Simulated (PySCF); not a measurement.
**VH2O3F (SMILES [O]=[V]([OH])([OH])[F]): PBE0/ANO-RCC-VDZP (sfX2C)**

Aim: the vertical ionisation energy of VH2O3F at PBE0/ANO-RCC-VDZP (sfX2C), from 2 runs. Input form: a Python script.

The calculation is run with PySCF 2.14.0.

### 1 The molecule

VH2O3F has 7 atoms, charge 0, and is taken as a singlet. SMILES: `[O]=[V]([OH])([OH])[F]`. The shape is that of a PBE0-D4/def2-TZVP optimisation. This is one conformer, not always the lowest.

Bond lengths: O1–V2 1.552 Å, V2–O3 1.753 Å, V2–O4 1.752 Å, V2–F5 1.733 Å, O3–H6 0.961 Å, O4–H7 0.962 Å. Angles: O1–V2–O3 109.1°, O1–V2–O4 109.1°, O1–V2–F5 109.3°, O3–V2–O4 109.6°, O3–V2–F5 109.9°, O4–V2–F5 109.9°, V2–O3–H6 122.1°, V2–O4–H7 122.1°.

### 2 A single-point energy at PBE0/ANO-RCC-VDZP (sfX2C)

Contents of mol.xyz:

```xyz
7

O     -1.152200    -1.061200     0.338400
V      0.102000    -0.284200    -0.142800
O      0.963800     0.332400     1.253100
O     -0.406300     1.051400    -1.157200
F      1.126300    -1.352800    -1.043700
H      0.693000     0.127400     2.152600
H     -1.326600     1.187100    -1.400400
```

Contents of calc.py:

```python
from pyscf import gto, dft

mol = gto.Mole()
mol.atom = 'mol.xyz'
mol.basis = 'ano-rcc-vdzp'
mol.max_memory = 1860
mol.charge = 0
mol.verbose = 3
mol.build()

myscf = dft.RKS(mol)
myscf.xc = 'pbe0'
myscf = myscf.sfx2c1e()
myscf.grids.level = 4
myscf.conv_tol = 1e-10
myscf.kernel()
if not myscf.converged:
    myscf = myscf.newton().run(myscf.mo_coeff, myscf.mo_occ)

e_final = myscf.e_tot
print(f'total energy: {e_final:.8f} hartree')
```

Command:

```
$ OMP_NUM_THREADS=1 python calc.py
```

Standard output:

```text
converged SCF energy = -1276.03068475179
total energy: -1276.03068475 hartree
```

Wall time 60 s (1 thread of Arm Neoverse V1, shared host); peak memory 0.52 GiB.

### 3 The doublet cation at the same level

mol.xyz is that of step 2.

Contents of calc.py:

```python
from pyscf import gto, dft

mol = gto.M(
    atom='mol.xyz',
    spin=1,
    basis='ano-rcc-vdzp',
    charge=1,
    max_memory=1860,
    verbose=3,
)

myscf = dft.UKS(mol, xc='pbe0')
myscf = myscf.sfx2c1e()
myscf.grids.level = 4
myscf.conv_tol = 1e-10
myscf.kernel()
if not myscf.converged:
    myscf = myscf.newton().run(myscf.mo_coeff, myscf.mo_occ)

etot = myscf.e_tot
print('Final energy', etot)
```

Command:

```
$ OMP_NUM_THREADS=1 python calc.py
```

Standard output:

```text
WARN: HOMO -0.491145708965535 >= LUMO -0.491145708965536

WARN: HOMO -0.514052897601706 >= LUMO -0.51338590452795

converged SCF energy = -1275.57812007005  <S^2> = 0.81004453  2S+1 = 2.0591693
Final energy -1275.5781200700505
```

Run time: 1.7 min. Hardware: 1 thread of Arm Neoverse V1, shared host; peak memory 0.54 GiB.

### 4 What came out

At PBE0/ANO-RCC-VDZP (sfX2C):

```
                                          quantity           value
                      singlet VH2O3F: total energy  -1276.03068 Eh
                     singlet VH2O3F: dipole moment          2.46 D
                       singlet VH2O3F: HOMO energy       -10.19 eV
                       singlet VH2O3F: LUMO energy        -3.16 eV
                     singlet VH2O3F: HOMO–LUMO gap         7.03 eV
                      doublet cation: total energy  -1275.57812 Eh
doublet cation: HOMO energy (highest over α and β)       -16.90 eV
 doublet cation: LUMO energy (lowest over α and β)       -14.45 eV
                              doublet cation: ⟨S²⟩           0.810
vertical ionisation energy (to the doublet cation)       12.315 eV
```

The vertical ionisation energy comes to 12.31 eV (1188 kJ/mol). The negative HOMO energy of the first species, 10.19 eV, lies 2.12 eV below that difference. Mulliken charges (singlet VH2O3F) run from -0.46 on F5 to +1.56 on V2; they depend strongly on the basis.
